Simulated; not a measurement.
# A Mg vacancy in chalcopyrite MgSiP2, 63 atoms, charge −2, part 2 of 2

PAW.

**3. HSE06 single point**

The input, in.yaml:

```yaml
crystal:
  lattice:
    - [11.465904, -0.000070, -0.000014]
    - [-0.000070, 11.465904, -0.000014]
    - [-0.000012, -0.000012, 10.082218]
  atoms:
    - { symbol: Mg, position: [0.000715, 0.999778, 0.999140] }
    - { symbol: Mg, position: [0.998391, 0.500602, 0.998382] }
    - { symbol: Mg, position: [0.501759, 0.011152, 0.018077] }
    - { symbol: Mg, position: [0.497458, 0.489690, 0.015064] }
    - { symbol: Mg, position: [0.999634, 0.249418, 0.250090] }
    - { symbol: Mg, position: [0.999213, 0.749567, 0.250492] }
    - { symbol: Mg, position: [0.499032, 0.749456, 0.250004] }
    - { symbol: Mg, position: [0.251850, 0.002224, 0.750226] }
    - { symbol: Mg, position: [0.251482, 0.497605, 0.750605] }
    - { symbol: Mg, position: [0.747137, 0.001519, 0.751553] }
    - { symbol: Mg, position: [0.747499, 0.497478, 0.747252] }
    - { symbol: Mg, position: [0.259636, 0.247521, 0.483751] }
    - { symbol: Mg, position: [0.248688, 0.748833, 0.502114] }
    - { symbol: Mg, position: [0.738283, 0.251048, 0.482342] }
    - { symbol: Mg, position: [0.749584, 0.750592, 0.501040] }
    - { symbol: Si, position: [0.001488, 0.001391, 0.500784] }
    - { symbol: Si, position: [0.997958, 0.498640, 0.499873] }
    - { symbol: Si, position: [0.497180, 0.001470, 0.493811] }
    - { symbol: Si, position: [0.502222, 0.498491, 0.493190] }
    - { symbol: Si, position: [0.252762, 0.001164, 0.254474] }
    - { symbol: Si, position: [0.250519, 0.498028, 0.245770] }
    - { symbol: Si, position: [0.749274, 0.002731, 0.245436] }
    - { symbol: Si, position: [0.746549, 0.498567, 0.253474] }
    - { symbol: Si, position: [0.252155, 0.253739, 0.006527] }
    - { symbol: Si, position: [0.251118, 0.749051, 0.999338] }
    - { symbol: Si, position: [0.749380, 0.248005, 0.005180] }
    - { symbol: Si, position: [0.748336, 0.751613, 0.999174] }
    - { symbol: Si, position: [0.000258, 0.250543, 0.747351] }
    - { symbol: Si, position: [0.999586, 0.750182, 0.749840] }
    - { symbol: Si, position: [0.500271, 0.250250, 0.749674] }
    - { symbol: Si, position: [0.499764, 0.750426, 0.752107] }
    - { symbol: P, position: [0.146798, 0.123438, 0.125824] }
    - { symbol: P, position: [0.145056, 0.625662, 0.123927] }
    - { symbol: P, position: [0.643363, 0.139076, 0.144879] }
    - { symbol: P, position: [0.646866, 0.625179, 0.124853] }
    - { symbol: P, position: [0.107847, 0.127894, 0.621018] }
    - { symbol: P, position: [0.102266, 0.622471, 0.626924] }
    - { symbol: P, position: [0.602599, 0.124341, 0.622572] }
    - { symbol: P, position: [0.602345, 0.625157, 0.623554] }
    - { symbol: P, position: [0.358166, 0.363375, 0.145103] }
    - { symbol: P, position: [0.352399, 0.874825, 0.125086] }
    - { symbol: P, position: [0.854111, 0.376827, 0.125732] }
    - { symbol: P, position: [0.854378, 0.874510, 0.123795] }
    - { symbol: P, position: [0.387373, 0.107910, 0.355794] }
    - { symbol: P, position: [0.372044, 0.604069, 0.374828] }
    - { symbol: P, position: [0.874967, 0.102328, 0.374955] }
    - { symbol: P, position: [0.873925, 0.603974, 0.375576] }
    - { symbol: P, position: [0.124547, 0.397519, 0.374923] }
    - { symbol: P, position: [0.124540, 0.895588, 0.376205] }
    - { symbol: P, position: [0.610676, 0.391115, 0.354316] }
    - { symbol: P, position: [0.626547, 0.896253, 0.373973] }
    - { symbol: P, position: [0.124438, 0.353410, 0.876149] }
    - { symbol: P, position: [0.126256, 0.853287, 0.873037] }
    - { symbol: P, position: [0.625229, 0.352968, 0.876837] }
    - { symbol: P, position: [0.620467, 0.858099, 0.880354] }
    - { symbol: P, position: [0.397220, 0.375005, 0.622532] }
    - { symbol: P, position: [0.396349, 0.875063, 0.624671] }
    - { symbol: P, position: [0.891841, 0.370643, 0.619292] }
    - { symbol: P, position: [0.896422, 0.877032, 0.627055] }
    - { symbol: P, position: [0.375242, 0.148005, 0.878100] }
    - { symbol: P, position: [0.377768, 0.642654, 0.879121] }
    - { symbol: P, position: [0.875481, 0.146905, 0.875395] }
    - { symbol: P, position: [0.872109, 0.646913, 0.872506] }
  symmetry: { detect: false }
kpoints:
  mp_grid: { grid: [1, 1, 1], shift: [0.25, 0.25, 0.25] }
hamiltonian:
  xc: hse06
total_charge: -2
scf:
  occupations: { method: fermi_dirac, width: 0.01 }
output:
  forces: true
  eigenvalues: true
  populations: true
  charged_corrections: { epsilon: 10 }
  eigenstates: { kpoints: [[0.25, 0.25, 0.25]], e_range: [-6.0, 6.0], localisation: true }
```

On the command line:

```
> dft run in.yaml --threads 8 --pin off --max-ram 118750MiB --runs-dir r --events-out ev --progress --plain --backend cuda --devices 0, --max-vram 170GiB
```

The log of this run was not kept. Its report gave:

| item | value |
| --- | --- |
| plane waves | 25889 |
| k points | 1 |
| bands | 251 |
| electrons | 376 |
| SCF iterations | 20 |
| outer exchange loops | 2 |
| free energy (eV) | -63255.1298 |
| E at zero smearing (eV) | -63255.1298 |
| Fermi energy (eV) | 6.141 |
| largest force (eV/Å) | 0.214 on atom 50 |
| monopole term (eV) | 0.740 |

Run time: 15 s. Hardware: 1 × NVIDIA GB200 with 8 threads of Arm Neoverse-V2, shared host; peak host memory 3.6 GiB.

At the single k point (¼, ¼, ¼) the filled levels end at 4.979 eV and the empty ones begin at 7.303 eV, a spacing of 2.32 eV.

The states next to the gap (eigenstates.tsv), from the top filled level:

| level (eV) | spin | filling | atoms sharing it | main element | its share | largest atom |
| --- | --- | --- | --- | --- | --- | --- |
| -0.42 | both | 2.00 | 36.9 | P | 0.77 | – |
| -0.35 | both | 2.00 | 11.7 | P | 0.77 | P50 (0.26) |
| -0.30 | both | 2.00 | 13.2 | P | 0.78 | P34 (0.19) |
| 0.00 | both | 2.00 | 9.9 | P | 0.78 | P44 (0.24) |
| 2.32 | both | 0.00 | 59.6 | P | 0.41 | – |
| 2.57 | both | 0.00 | 61.1 | P | 0.49 | – |
| 2.67 | both | 0.00 | 59.9 | P | 0.48 | – |
| 2.85 | both | 0.00 | 58.1 | P | 0.49 | – |

On these atoms HSE06 leaves forces up to 0.21 eV/Å (on P50), as they were relaxed at another level of theory (and may have been on other k points).

**4. Nudged elastic band for the jump**

Edit in.yaml of step 3 so:

```diff
@@ -73,3 +73,3 @@
 hamiltonian:
-  xc: hse06
+  xc: pbesol
 total_charge: -2
@@ -77,7 +77,70 @@
   occupations: { method: fermi_dirac, width: 0.01 }
-output:
-  forces: true
-  eigenvalues: true
-  populations: true
-  charged_corrections: { epsilon: 10 }
-  eigenstates: { kpoints: [[0.25, 0.25, 0.25]], e_range: [-6.0, 6.0], localisation: true }
+neb:
+  images: 5
+  f_tol: 0.06
+  max_iterations: 90
+  relax_end_points: true
+  final_atoms:
+    - { symbol: Mg, position: [0.000715, 0.999778, 0.999140] }
+    - { symbol: Mg, position: [0.998391, 0.500602, 0.998382] }
+    - { symbol: Mg, position: [0.501759, 0.011152, 0.018077] }
+    - { symbol: Mg, position: [0.500000, 0.250000, 0.250000] }
+    - { symbol: Mg, position: [0.999634, 0.249418, 0.250090] }
+    - { symbol: Mg, position: [0.999213, 0.749567, 0.250492] }
+    - { symbol: Mg, position: [0.499032, 0.749456, 0.250004] }
+    - { symbol: Mg, position: [0.251850, 0.002224, 0.750226] }
+    - { symbol: Mg, position: [0.251482, 0.497605, 0.750605] }
+    - { symbol: Mg, position: [0.747137, 0.001519, 0.751553] }
+    - { symbol: Mg, position: [0.747499, 0.497478, 0.747252] }
+    - { symbol: Mg, position: [0.259636, 0.247521, 0.483751] }
+    - { symbol: Mg, position: [0.248688, 0.748833, 0.502114] }
+    - { symbol: Mg, position: [0.738283, 0.251048, 0.482342] }
+    - { symbol: Mg, position: [0.749584, 0.750592, 0.501040] }
+    - { symbol: Si, position: [0.001488, 0.001391, 0.500784] }
+    - { symbol: Si, position: [0.997958, 0.498640, 0.499873] }
+    - { symbol: Si, position: [0.497180, 0.001470, 0.493811] }
+    - { symbol: Si, position: [0.502222, 0.498491, 0.493190] }
+    - { symbol: Si, position: [0.252762, 0.001164, 0.254474] }
+    - { symbol: Si, position: [0.250519, 0.498028, 0.245770] }
+    - { symbol: Si, position: [0.749274, 0.002731, 0.245436] }
+    - { symbol: Si, position: [0.746549, 0.498567, 0.253474] }
+    - { symbol: Si, position: [0.252155, 0.253739, 0.006527] }
+    - { symbol: Si, position: [0.251118, 0.749051, 0.999338] }
+    - { symbol: Si, position: [0.749380, 0.248005, 0.005180] }
+    - { symbol: Si, position: [0.748336, 0.751613, 0.999174] }
+    - { symbol: Si, position: [0.000258, 0.250543, 0.747351] }
+    - { symbol: Si, position: [0.999586, 0.750182, 0.749840] }
+    - { symbol: Si, position: [0.500271, 0.250250, 0.749674] }
+    - { symbol: Si, position: [0.499764, 0.750426, 0.752107] }
+    - { symbol: P, position: [0.146798, 0.123438, 0.125824] }
+    - { symbol: P, position: [0.145056, 0.625662, 0.123927] }
+    - { symbol: P, position: [0.643363, 0.139076, 0.144879] }
+    - { symbol: P, position: [0.646866, 0.625179, 0.124853] }
+    - { symbol: P, position: [0.107847, 0.127894, 0.621018] }
+    - { symbol: P, position: [0.102266, 0.622471, 0.626924] }
+    - { symbol: P, position: [0.602599, 0.124341, 0.622572] }
+    - { symbol: P, position: [0.602345, 0.625157, 0.623554] }
+    - { symbol: P, position: [0.358166, 0.363375, 0.145103] }
+    - { symbol: P, position: [0.352399, 0.874825, 0.125086] }
+    - { symbol: P, position: [0.854111, 0.376827, 0.125732] }
+    - { symbol: P, position: [0.854378, 0.874510, 0.123795] }
+    - { symbol: P, position: [0.387373, 0.107910, 0.355794] }
+    - { symbol: P, position: [0.372044, 0.604069, 0.374828] }
+    - { symbol: P, position: [0.874967, 0.102328, 0.374955] }
+    - { symbol: P, position: [0.873925, 0.603974, 0.375576] }
+    - { symbol: P, position: [0.124547, 0.397519, 0.374923] }
+    - { symbol: P, position: [0.124540, 0.895588, 0.376205] }
+    - { symbol: P, position: [0.610676, 0.391115, 0.354316] }
+    - { symbol: P, position: [0.626547, 0.896253, 0.373973] }
+    - { symbol: P, position: [0.124438, 0.353410, 0.876149] }
+    - { symbol: P, position: [0.126256, 0.853287, 0.873037] }
+    - { symbol: P, position: [0.625229, 0.352968, 0.876837] }
+    - { symbol: P, position: [0.620467, 0.858099, 0.880354] }
+    - { symbol: P, position: [0.397220, 0.375005, 0.622532] }
+    - { symbol: P, position: [0.396349, 0.875063, 0.624671] }
+    - { symbol: P, position: [0.891841, 0.370643, 0.619292] }
+    - { symbol: P, position: [0.896422, 0.877032, 0.627055] }
+    - { symbol: P, position: [0.375242, 0.148005, 0.878100] }
+    - { symbol: P, position: [0.377768, 0.642654, 0.879121] }
+    - { symbol: P, position: [0.875481, 0.146905, 0.875395] }
+    - { symbol: P, position: [0.872109, 0.646913, 0.872506] }
```

On the command line:

```
> dft run in.yaml --threads 8 --pin off --max-ram 118750MiB --runs-dir r --events-out ev --progress --plain --backend cuda --devices 0, --max-vram 170GiB
```

Only the run's report was kept, not its log:

| item | value |
| --- | --- |
| plane waves | 25889 |
| k points | 1 |
| bands | 251 |
| electrons | 376 |
| SCF iterations of the last step | 5 |
| free energy (eV) | -62317.6644 |
| E at zero smearing (eV) | -62317.6644 |
| Fermi energy (eV) | 6.184 |
| largest force (eV/Å) | 0.007 on atom 50 |

Wall time 23 s (1 × NVIDIA GB200 with 8 threads of Arm Neoverse-V2, shared host); peak host memory 2.5 GiB.

The converged band, image by image:

| image | path (Å) | energy (eV) | Mg4: x | y | z (Å) |
| --- | --- | --- | --- | --- | --- |
| 0 | 0.00 | 0.000 | 5.704 | 5.615 | 0.152 |
| 1 | 0.72 | 0.163 | 5.911 | 5.284 | 0.598 |
| 2 | 1.43 | 0.327 | 6.186 | 4.816 | 1.007 |
| 3 | 2.15 | 0.427 | 6.329 | 4.312 | 1.243 |
| 4 | 2.87 | 0.321 | 6.192 | 3.796 | 1.483 |
| 5 | 3.60 | 0.162 | 5.912 | 3.319 | 1.895 |
| 6 | 4.33 | 0.000 | 5.702 | 2.983 | 2.353 |

At the highest image the nearest atoms to Mg4 are P40 at 2.44 Å, P54 at 2.57 Å, P50 at 2.59 Å, P35 at 2.90 Å, P34 at 2.92 Å.

The barrier read from these images is 0.43 eV, at the single k point (¼, ¼, ¼) in a cell of 63 atoms.

**5. HSE06 on the same atoms**

The input, in.yaml:

```yaml
crystal:
  lattice:
    - [11.465904, -0.000070, -0.000014]
    - [-0.000070, 11.465904, -0.000014]
    - [-0.000012, -0.000012, 10.082218]
  atoms:
    - { symbol: Mg, position: [0.998323, 0.994369, 0.002054] }
    - { symbol: Mg, position: [0.998963, 0.500014, 0.997488] }
    - { symbol: Mg, position: [0.498775, 0.007083, 0.013129] }
    - { symbol: Mg, position: [0.551968, 0.376088, 0.123318] }
    - { symbol: Mg, position: [0.999522, 0.249279, 0.252860] }
    - { symbol: Mg, position: [0.998170, 0.755099, 0.248831] }
    - { symbol: Mg, position: [0.498254, 0.742717, 0.236638] }
    - { symbol: Mg, position: [0.248032, 0.002983, 0.746429] }
    - { symbol: Mg, position: [0.261059, 0.499685, 0.769197] }
    - { symbol: Mg, position: [0.746180, 0.997863, 0.750520] }
    - { symbol: Mg, position: [0.741837, 0.501333, 0.757197] }
    - { symbol: Mg, position: [0.260548, 0.250213, 0.482275] }
    - { symbol: Mg, position: [0.247693, 0.747036, 0.504113] }
    - { symbol: Mg, position: [0.741534, 0.248480, 0.491127] }
    - { symbol: Mg, position: [0.746044, 0.751596, 0.498227] }
    - { symbol: Si, position: [0.999930, 0.000415, 0.499621] }
    - { symbol: Si, position: [0.999736, 0.499826, 0.506465] }
    - { symbol: Si, position: [0.494184, 0.001159, 0.492969] }
    - { symbol: Si, position: [0.499086, 0.501515, 0.496669] }
    - { symbol: Si, position: [0.252371, 0.001866, 0.254567] }
    - { symbol: Si, position: [0.243962, 0.502774, 0.246259] }
    - { symbol: Si, position: [0.744119, 0.003573, 0.247854] }
    - { symbol: Si, position: [0.756266, 0.506282, 0.253760] }
    - { symbol: Si, position: [0.244493, 0.248243, 0.003058] }
    - { symbol: Si, position: [0.252264, 0.749324, 0.995310] }
    - { symbol: Si, position: [0.757503, 0.243703, 0.995295] }
    - { symbol: Si, position: [0.743878, 0.746670, 0.000943] }
    - { symbol: Si, position: [0.999845, 0.250517, 0.743123] }
    - { symbol: Si, position: [0.000019, 0.749934, 0.750008] }
    - { symbol: Si, position: [0.499541, 0.249468, 0.752106] }
    - { symbol: Si, position: [0.494368, 0.749939, 0.755885] }
    - { symbol: P, position: [0.141919, 0.120280, 0.127083] }
    - { symbol: P, position: [0.141284, 0.630401, 0.122429] }
    - { symbol: P, position: [0.644452, 0.138637, 0.131762] }
    - { symbol: P, position: [0.643179, 0.611762, 0.117200] }
    - { symbol: P, position: [0.106552, 0.129967, 0.614436] }
    - { symbol: P, position: [0.106602, 0.619326, 0.635864] }
    - { symbol: P, position: [0.600720, 0.122631, 0.624037] }
    - { symbol: P, position: [0.600448, 0.627454, 0.624980] }
    - { symbol: P, position: [0.339570, 0.375385, 0.124704] }
    - { symbol: P, position: [0.349970, 0.875232, 0.124947] }
    - { symbol: P, position: [0.855788, 0.374582, 0.125270] }
    - { symbol: P, position: [0.846606, 0.874434, 0.124912] }
    - { symbol: P, position: [0.387166, 0.109968, 0.354482] }
    - { symbol: P, position: [0.371370, 0.604455, 0.372401] }
    - { symbol: P, position: [0.872507, 0.101887, 0.374824] }
    - { symbol: P, position: [0.880175, 0.608628, 0.379827] }
    - { symbol: P, position: [0.122758, 0.398708, 0.377149] }
    - { symbol: P, position: [0.125357, 0.895943, 0.377559] }
    - { symbol: P, position: [0.623221, 0.399283, 0.365619] }
    - { symbol: P, position: [0.620260, 0.894554, 0.369975] }
    - { symbol: P, position: [0.122278, 0.351653, 0.873118] }
    - { symbol: P, position: [0.125048, 0.854688, 0.872394] }
    - { symbol: P, position: [0.624810, 0.350320, 0.883558] }
    - { symbol: P, position: [0.620362, 0.856021, 0.879571] }
    - { symbol: P, position: [0.396673, 0.375509, 0.625102] }
    - { symbol: P, position: [0.393983, 0.875438, 0.624987] }
    - { symbol: P, position: [0.888354, 0.374709, 0.624605] }
    - { symbol: P, position: [0.895856, 0.874791, 0.624734] }
    - { symbol: P, position: [0.372351, 0.146571, 0.877383] }
    - { symbol: P, position: [0.388313, 0.641465, 0.896138] }
    - { symbol: P, position: [0.881008, 0.140559, 0.869400] }
    - { symbol: P, position: [0.872680, 0.648135, 0.874741] }
  symmetry: { detect: false }
kpoints:
  mp_grid: { grid: [1, 1, 1], shift: [0.25, 0.25, 0.25] }
hamiltonian:
  xc: hse06
total_charge: -2
scf:
  occupations: { method: fermi_dirac, width: 0.01 }
output:
  forces: true
  eigenvalues: true
  populations: true
  charged_corrections: { epsilon: 10 }
  eigenstates: { kpoints: [[0.25, 0.25, 0.25]], e_range: [-6.0, 6.0], localisation: true }
```

On the command line:

```
> dft run in.yaml --threads 8 --pin off --max-ram 118750MiB --runs-dir r --events-out ev --progress --plain --backend cuda --devices 0, --max-vram 170GiB
```

Only the run's report was kept, not its log:

| item | value |
| --- | --- |
| plane waves | 25889 |
| k points | 1 |
| bands | 251 |
| electrons | 376 |
| SCF iterations | 20 |
| outer exchange loops | 2 |
| free energy (eV) | -63254.6645 |
| E at zero smearing (eV) | -63254.6645 |
| Fermi energy (eV) | 6.205 |
| largest force (eV/Å) | 0.184 on atom 61 |
| monopole term (eV) | 0.740 |

Run time: 14 s. Hardware: 1 × NVIDIA GB200 with 8 threads of Arm Neoverse-V2, shared host; peak host memory 3.6 GiB.

At the single k point (¼, ¼, ¼) the filled levels end at 5.117 eV and the empty ones begin at 7.294 eV, a spacing of 2.18 eV.

Frontier states and how far they spread:

| level (eV) | spin | filling | atoms sharing it | main element | its share | largest atom |
| --- | --- | --- | --- | --- | --- | --- |
| -0.55 | both | 2.00 | 31.7 | P | 0.78 | – |
| -0.47 | both | 2.00 | 12.1 | P | 0.78 | P44 (0.23) |
| 0.00 | both | 2.00 | 5.1 | P | 0.81 | P40 (0.42) |
| 2.18 | both | 0.00 | 59.3 | P | 0.41 | – |
| 2.42 | both | 0.00 | 60.6 | P | 0.49 | – |
| 2.53 | both | 0.00 | 60.1 | P | 0.48 | – |
| 2.65 | both | 0.00 | 53.1 | P | 0.49 | – |
| 2.73 | both | 0.00 | 55.9 | P | 0.49 | – |

**6. What came out**

This closing draws on all 2 parts.

| level | time | top filled to lowest empty (eV) |
| --- | --- | --- |
| PBEsol, relaxation | 4.2 s (GPU) | 1.57 |
| HSE06 | 15 s (GPU) | 2.32 |
| HSE06, at the band's top | 14 s (GPU) | 2.18 |

```
                   quantity                             value
                 relaxation  6 recorded steps, 0.88 eV gained
              largest shift                      0.26 Å (P50)
barrier forwards, backwards                     0.43, 0.43 eV
                       jump                      Mg by 3.43 Å
            band iterations                                 8
    top less start by HSE06                           0.47 eV
```

**What this shows.** The relaxation lowers the energy by 0.88 eV; the largest shift is 0.26 Å (P50). The PBEsol barrier is 0.43 eV forwards and 0.43 eV back, about 17 times kT at 300 K, without charge corrections. The cell's size and k points aren't converged for it. The top is a first-order saddle. On the same two geometries HSE06 gives 0.47 eV. At the same k points, PBEsol gives a spacing 0.75 eV smaller than the 2.32 eV of HSE06. In a defect cell this spacing can involve defect levels, so it need not be the gap.
